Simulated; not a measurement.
# LaTiO3: the cost of one run

Method: DFT PBE, scalar-relativistic, plane waves, PAW.

### 1 The structure to begin with

It takes space group Immm (No. 71, orthorhombic). The conventional cell has a = 4.452 Å, b = 4.531 Å, c = 7.730 Å, α = 90.00°, β = 90.00°, γ = 90.00°. La (site symmetry mmm) is surrounded by 2 O at 2.17 Å and 2 Ti at 2.23 Å. Ti (site symmetry mmm) is surrounded by 2 La at 2.23 Å and 2 O at 2.27 Å. O (site symmetry mm2) is surrounded by 1 O at 1.70 Å and 1 La at 2.17 Å. O (site symmetry mmm) has 2 O at 1.70 Å and 2 Ti at 2.27 Å as nearest neighbours.

Structure file:

```
CELL_PARAMETERS angstrom
-2.22579 2.26562 3.86500
2.22579 -2.26562 3.86500
2.22579 2.26562 -3.86500
ATOMIC_POSITIONS crystal
La 0.50000 0.50000 0.00000
Ti 0.50000 0.00000 0.50000
O 0.21985 0.21985 0.00000
O 0.78015 0.78015 0.00000
O 0.00000 0.00000 0.00000
```

The cell is invented: random cell by space group and Wyckoff sites (Immm, No. 71). The dimensions are guesses.

### 2 Probe: one point on a coarse mesh

Input file input.yaml:

```yaml
crystal:
  lattice:
    - [-2.22578557, 2.26561858, 3.86499524]
    - [2.22578557, -2.26561858, 3.86499524]
    - [2.22578557, 2.26561858, -3.86499524]
  atoms:
    - { symbol: La, position: [0.5, 0.5, 0.0] }
    - { symbol: Ti, position: [0.5, 0.0, 0.5], spin: 1.0 }
    - { symbol: O, position: [0.21984679, 0.21984679, 0.0] }
    - { symbol: O, position: [0.78015321, 0.78015321, 0.0] }
    - { symbol: O, position: [0.0, 0.0, 0.0] }
basis:
  ecutwfc: 420
kpoints:
  mp_grid: { grid: [6, 6, 6] }
hamiltonian:
  xc: pbe
scf:
  occupations: { method: gaussian, width: 0.1 }
  lower_state_search: "off"
output:
  forces: true
  stress: true
  eigenvalues: true
  populations: true
magnetization:
  spin_polarized: true
```

Started as:

```console
$ dft run input.yaml --threads 1 --pin off --max-ram 2560MiB --backend cpu --events-out ev --progress --plain --runs-dir out
```

Q: Estimate wall time and peak memory on 1 thread of AMD EPYC 9R45 (Zen 5), shared host.

About 12 s, with a peak of 0.51 GiB.
